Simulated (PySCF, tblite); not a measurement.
# C₂₂H₂₇I: electronic excitations, NMR shifts, part 2 of 2

tblite 0.8.0 and PySCF 2.14.0. Atoms count from 0. Earlier steps stand in the parts before.

## 4. NMR shifts: GIAO KT3/pcSseg-1 I:def2-SVP

Job settings and geometry (Å):

```
{"job": {"kind": "nmr", "basis": {"default": "pcSseg-1", "I": "def2-SVP"}, "pop": false, "xc": "KT3"}, "charge": 0, "multiplicity": 1}
I      3.328163     0.732451     2.920356
C      2.536886     0.978168     0.961934
C      1.775976     2.111356     0.733006
C      1.245219     2.360281    -0.523229
C      1.459634     1.418363    -1.522632
C      2.224493     0.296391    -1.280648
C      2.805297     0.053697    -0.038380
C      3.721231    -1.120026     0.141894
C      3.075716    -2.347829     0.798014
C      1.989646    -3.011933    -0.056112
C      0.574029    -2.628765     0.369101
C     -0.472453    -3.301044    -0.517518
C     -1.898310    -3.139167     0.025777
C     -2.274359    -1.690203     0.130588
C     -2.206326    -1.023918     1.347329
C     -2.489944     0.324576     1.429657
C     -2.854415     1.046980     0.300305
C     -2.942603     0.377753    -0.912220
C     -2.654177    -0.972825    -0.995438
C     -3.063112     2.529506     0.409780
C     -1.700607     3.236198     0.467438
C     -1.043429     3.307075    -0.908855
C      0.459865     3.605965    -0.816784
H      1.615384     2.820728     1.531921
H      1.043428     1.581013    -2.506295
H      2.401497    -0.406176    -2.081647
H      4.109510    -1.413985    -0.835904
H      4.573003    -0.813856     0.755610
H      3.875436    -3.066075     0.989240
H      2.654507    -2.068567     1.764464
H      2.132928    -2.750644    -1.106504
H      2.086191    -4.097703     0.021373
H      0.451229    -1.544183     0.324722
H      0.418790    -2.939801     1.405395
H     -0.246352    -4.367849    -0.595773
H     -0.421626    -2.874938    -1.521970
H     -2.591556    -3.655912    -0.642571
H     -1.963044    -3.608873     1.009404
H     -1.926858    -1.566415     2.239261
H     -2.428788     0.828400     2.384323
H     -3.245028     0.914626    -1.801037
H     -2.725815    -1.478311    -1.948759
H     -3.623406     2.753094     1.320003
H     -3.634267     2.903361    -0.441779
H     -1.052386     2.680991     1.148759
H     -1.820725     4.245938     0.866699
H     -1.178281     2.352029    -1.420624
H     -1.535108     4.079773    -1.504331
H      0.636265     4.356149    -0.043554
H      0.801935     4.017594    -1.769661
```

With the program's defaults for keys left out, this is: GIAO KT3/pcSseg-1 I:def2-SVP NMR shielding, scalar relativity only through core potentials, gas phase.

What it wrote:

```text
start: PBE on a coarse grid of 168310 points
cycle   1  E = -1141.6676401843  dE = -1.912e+01  |g| = 4.688e+00  |ddm| = 1.415e+01
cycle   2  E = -814.5420063582  dE =  3.271e+02  |g| = 2.170e+01  |ddm| = 1.258e+02
cycle   3  E = -1128.6439496116  dE = -3.141e+02  |g| = 5.569e+00  |ddm| = 1.258e+02
cycle   4  E = -1138.5484353798  dE = -9.904e+00  |g| = 5.361e+00  |ddm| = 2.874e+01
cycle   5  E = -1146.0632145679  dE = -7.515e+00  |g| = 2.797e+00  |ddm| = 1.975e+01
cycle   6  E = -1145.1647370155  dE =  8.985e-01  |g| = 3.222e+00  |ddm| = 7.196e+00
cycle   7  E = -1150.7047520022  dE = -5.540e+00  |g| = 1.074e+00  |ddm| = 5.223e+00
cycle   8  E = -1150.9398895844  dE = -2.351e-01  |g| = 6.409e-01  |ddm| = 2.439e+00
cycle   9  E = -1151.0444177994  dE = -1.045e-01  |g| = 2.067e-01  |ddm| = 1.037e+00
cycle  10  E = -1151.0506327778  dE = -6.215e-03  |g| = 1.586e-01  |ddm| = 3.965e-01
cycle  11  E = -1151.0567584888  dE = -6.126e-03  |g| = 5.149e-02  |ddm| = 1.896e-01
cycle  12  E = -1151.0572766533  dE = -5.182e-04  |g| = 3.309e-02  |ddm| = 1.147e-01
cycle  13  E = -1151.0575422646  dE = -2.656e-04  |g| = 1.337e-02  |ddm| = 5.020e-02
cycle  14  E = -1151.0575859311  dE = -4.367e-05  |g| = 5.350e-03  |ddm| = 2.077e-02
final grid: 352960 points
cycle  15  E = -1168.1201836857  dE = -5.725e-02  |g| = 1.077e-01  |ddm| = 1.116e+00
cycle  16  E = -1168.1202496114  dE = -6.593e-05  |g| = 8.757e-02  |ddm| = 3.233e-01
cycle  17  E = -1168.1216772893  dE = -1.428e-03  |g| = 3.709e-02  |ddm| = 1.893e-01
cycle  18  E = -1168.1220839631  dE = -4.067e-04  |g| = 1.012e-02  |ddm| = 5.735e-02
cycle  19  E = -1168.1221140351  dE = -3.007e-05  |g| = 3.411e-03  |ddm| = 1.836e-02
cycle  20  E = -1168.1221153992  dE = -1.364e-06  |g| = 8.460e-04  |ddm| = 6.098e-03
cycle  21  E = -1168.1221156201  dE = -2.209e-07  |g| = 4.568e-04  |ddm| = 1.659e-03
cycle  22  E = -1168.1221174910  dE = -1.871e-06  |g| = 1.408e-04  |ddm| = 6.086e-04
cycle  23  E = -1168.1221160142  dE =  1.477e-06  |g| = 4.924e-05  |ddm| = 2.430e-04
converged SCF energy = -1168.1221160142

GIAO shielding tensors (ppm)
atom      isotropic    diamagn.    paramagn.     s11        s22        s33       span
  0 I          nan         nan         nan        nan        nan        nan        nan
  1 C       53.360     258.364    -205.004    -18.229     71.461    106.848    125.077
  2 C       52.437     250.618    -198.181    -37.324     69.545    125.089    162.412
  3 C       48.510     263.979    -215.468    -32.607     13.101    165.036    197.643
  4 C       63.097     255.210    -192.113    -31.120     56.133    164.277    195.397
  5 C       59.433     256.128    -196.695    -36.518     62.232    152.585    189.104
  6 C       49.196     260.221    -211.025    -34.017     18.358    163.247    197.264
  7 C      139.432     246.760    -107.328    127.659    138.651    151.986     24.327
  8 C      153.602     248.141     -94.539    144.809    149.649    166.348     21.539
  9 C      149.984     250.542    -100.558    133.409    146.420    170.124     36.714
 10 C      149.005     252.418    -103.412    127.493    151.582    167.941     40.448
 11 C      146.339     251.109    -104.770    134.548    142.751    161.717     27.168
 12 C      143.258     250.508    -107.250    135.503    136.947    157.325     21.822
 13 C       51.420     264.527    -213.107    -34.867     14.040    175.086    209.953
 14 C       60.433     254.349    -193.916    -37.633     59.893    159.039    196.672
 15 C       62.759     254.739    -191.980    -32.362     57.224    163.415    195.777
 16 C       50.791     264.019    -213.228    -33.723     11.109    174.987    208.709
 17 C       61.749     253.763    -192.015    -34.445     61.283    158.409    192.854
 18 C       64.762     253.360    -188.598    -29.576     59.520    164.341    193.917
 19 C      145.184     250.738    -105.555    137.928    138.953    158.669     20.741
 20 C      148.918     250.851    -101.932    133.574    140.747    172.435     38.861
 21 C      150.484     251.202    -100.717    136.384    141.190    173.879     37.496
 22 C      145.324     250.031    -104.707    137.313    139.032    159.628     22.316
 23 H       24.661      36.054     -11.393     18.853     22.150     32.981     14.128
 24 H       25.099      37.100     -12.001     22.200     24.126     28.973      6.774
 25 H       24.815      37.134     -12.319     21.657     24.174     28.614      6.957
 26 H       29.485      30.093      -0.608     25.535     27.793     35.127      9.592
 27 H       28.621      29.841      -1.220     22.980     30.991     31.891      8.911
 28 H       29.952      27.571       2.381     23.935     29.365     36.555     12.620
 29 H       29.903      32.742      -2.839     25.485     29.134     35.090      9.605
 30 H       30.694      35.250      -4.556     28.015     31.066     33.001      4.986
 31 H       30.084      30.678      -0.593     24.390     30.148     35.715     11.325
 32 H       31.345      40.331      -8.986     23.586     33.560     36.888     13.303
 33 H       31.214      36.127      -4.913     27.845     32.216     33.581      5.735
 34 H       30.365      30.916      -0.551     25.421     30.124     35.550     10.129
 35 H       30.554      36.339      -5.785     27.710     30.227     33.725      6.015
 36 H       28.828      29.283      -0.455     24.442     27.205     34.837     10.395
 37 H       29.595      32.126      -2.531     26.358     28.148     34.280      7.923
 38 H       24.912      36.847     -11.935     22.061     24.476     28.199      6.138
 39 H       24.874      36.155     -11.281     21.775     24.245     28.602      6.827
 40 H       24.859      35.432     -10.573     21.495     24.539     28.544      7.049
 41 H       24.874      35.806     -10.932     21.095     24.720     28.806      7.711
 42 H       28.791      29.149      -0.357     24.700     26.954     34.721     10.021
 43 H       29.776      30.951      -1.175     26.627     27.907     34.793      8.167
 44 H       30.431      36.622      -6.191     26.696     30.408     34.189      7.493
 45 H       29.950      30.516      -0.566     26.094     28.185     35.571      9.477
 46 H       30.208      36.928      -6.720     26.461     30.362     33.802      7.341
 47 H       30.022      30.980      -0.958     25.763     28.365     35.937     10.173
 48 H       29.896      31.758      -1.862     26.389     29.111     34.188      7.799
 49 H       28.887      29.644      -0.757     24.403     27.385     34.873     10.470
```

Run time: 46 s. Hardware: 2 threads of Arm Neoverse V2, shared host; peak memory 1.4 GiB.

Shifts follow as δ = σ(reference) − σ, with reference shieldings (ppm) from runs at the same level and on the same kind of geometry: ¹H TMS 31.76, ¹³C TMS 184.7. The references are single molecules in the gas phase. Atoms listed in one row are averaged.

| atoms | environment | σ (ppm) | δ (ppm) |
| --- | --- | --- | --- |
| C3 | substituted aromatic carbon | 48.5 | 136.2 |
| C6 | substituted aromatic carbon | 49.2 | 135.5 |
| C16 | substituted aromatic carbon | 50.8 | 133.9 |
| C13 | substituted aromatic carbon | 51.4 | 133.3 |
| C2 | aromatic CH | 52.4 | 132.3 |
| C1 | substituted aromatic carbon | 53.4 | 131.4 |
| C5 | aromatic CH | 59.4 | 125.3 |
| C15, C17 | aromatic CH | 62.3 | 122.5 |
| C14, C18 | aromatic CH | 62.6 | 122.1 |
| C4 | aromatic CH | 63.1 | 121.6 |
| C7 | sp3 CH2 on an aromatic ring | 139.4 | 45.3 |
| C12 | sp3 CH2 on an aromatic ring | 143.3 | 41.5 |
| C19 | sp3 CH2 on an aromatic ring | 145.2 | 39.5 |
| C22 | sp3 CH2 on an aromatic ring | 145.3 | 39.4 |
| C11 | sp3 CH2 in a ring | 146.3 | 38.4 |
| C20 | sp3 CH2 in a ring | 148.9 | 35.8 |
| C10 | sp3 CH2 in a ring | 149.0 | 35.7 |
| C9 | sp3 CH2 in a ring | 150.0 | 34.7 |
| C21 | sp3 CH2 in a ring | 150.5 | 34.2 |
| C8 | sp3 CH2 in a ring | 153.6 | 31.1 |
| H23 | hydrogen on an aromatic CH | 24.66 | 7.10 |
| H25 | hydrogen on an aromatic CH | 24.82 | 6.95 |
| H39, H40 | hydrogen on an aromatic CH | 24.87 | 6.89 |
| H38, H41 | hydrogen on an aromatic CH | 24.89 | 6.87 |
| H24 | hydrogen on an aromatic CH | 25.10 | 6.66 |
| H26, H27 | hydrogen on an sp3 CH2 on an aromatic ring | 29.05 | 2.71 |
| H36, H37 | hydrogen on an sp3 CH2 on an aromatic ring | 29.21 | 2.55 |
| H42, H43 | hydrogen on an sp3 CH2 on an aromatic ring | 29.28 | 2.48 |
| H48, H49 | hydrogen on an sp3 CH2 on an aromatic ring | 29.39 | 2.37 |
| H28, H29 | hydrogen on an sp3 CH2 in a ring | 29.93 | 1.83 |
| H46, H47 | hydrogen on an sp3 CH2 in a ring | 30.12 | 1.64 |
| H44, H45 | hydrogen on an sp3 CH2 in a ring | 30.19 | 1.57 |
| H30, H31 | hydrogen on an sp3 CH2 in a ring | 30.39 | 1.37 |
| H34, H35 | hydrogen on an sp3 CH2 in a ring | 30.46 | 1.30 |
| H32, H33 | hydrogen on an sp3 CH2 in a ring | 31.28 | 0.48 |

Atoms past Kr carry core potentials, so their printed shieldings have no meaning and are left out of the table.

Ring of atoms C1, C2, C3, C4, C5, C6: NICS(0) -9.0, NICS(1) -10.7, NICS(1)zz -26.9 ppm (means of both faces).

Ring of atoms C13, C14, C15, C16, C17, C18: NICS(0) -8.9, NICS(1) -11.1, NICS(1)zz -29.4 ppm (means of both faces).

## 5. What came out

The summary covers parts 1 to 2.

| quantity | value |
| --- | --- |
| lowest singlet (B3LYP/def2-SVP) | 4.56 eV (272 nm), f = 0.000 |
| brightest single state of those computed | state 8, 5.40 eV, f = 0.070 |
| lowest triplet | 3.99 eV |
| ¹³C shifts against TMS (KT3/def2-SVP+pcSseg-1, means over atoms taken as alike) | 136.2, 135.5, 133.9, 133.3, 132.3, 131.4, 125.3, 122.5, 122.1, 121.6, 45.3, 41.5, 39.5, 39.4 ppm and more |
| ¹H shifts against TMS (KT3/def2-SVP+pcSseg-1, means over atoms taken as alike) | 7.10, 6.95, 6.89, 6.87, 6.66, 2.71, 2.55, 2.48, 2.37, 1.83, 1.64, 1.57, 1.37, 1.30 ppm and more |

**Reading.** The first singlet state (HOMO→LUMO 0.66, HOMO−1→LUMO 0.33) lies at 4.56 eV and is dark; of the 8 states computed, the strongest absorption comes from state 8 at 5.40 eV (the last computed, so partners may be missing). The lowest triplet lies 0.56 eV below the lowest singlet (triplets in Tamm-Dancoff, singlets in full TDDFT). Spin-orbit coupling, left out, mixes singlets and triplets in elements this heavy. C1 stands next to heavy halogen, whose spin-orbit shielding this run leaves out, so the computed shift lies too far downfield, most of all for carbon beside Br or I. NICS(1)zz of -27 ppm above the planar ring from C1 marks a diatropic (aromatic) ring current. NICS(1)zz of -29 ppm above the planar ring from C13 marks a diatropic (aromatic) ring current.
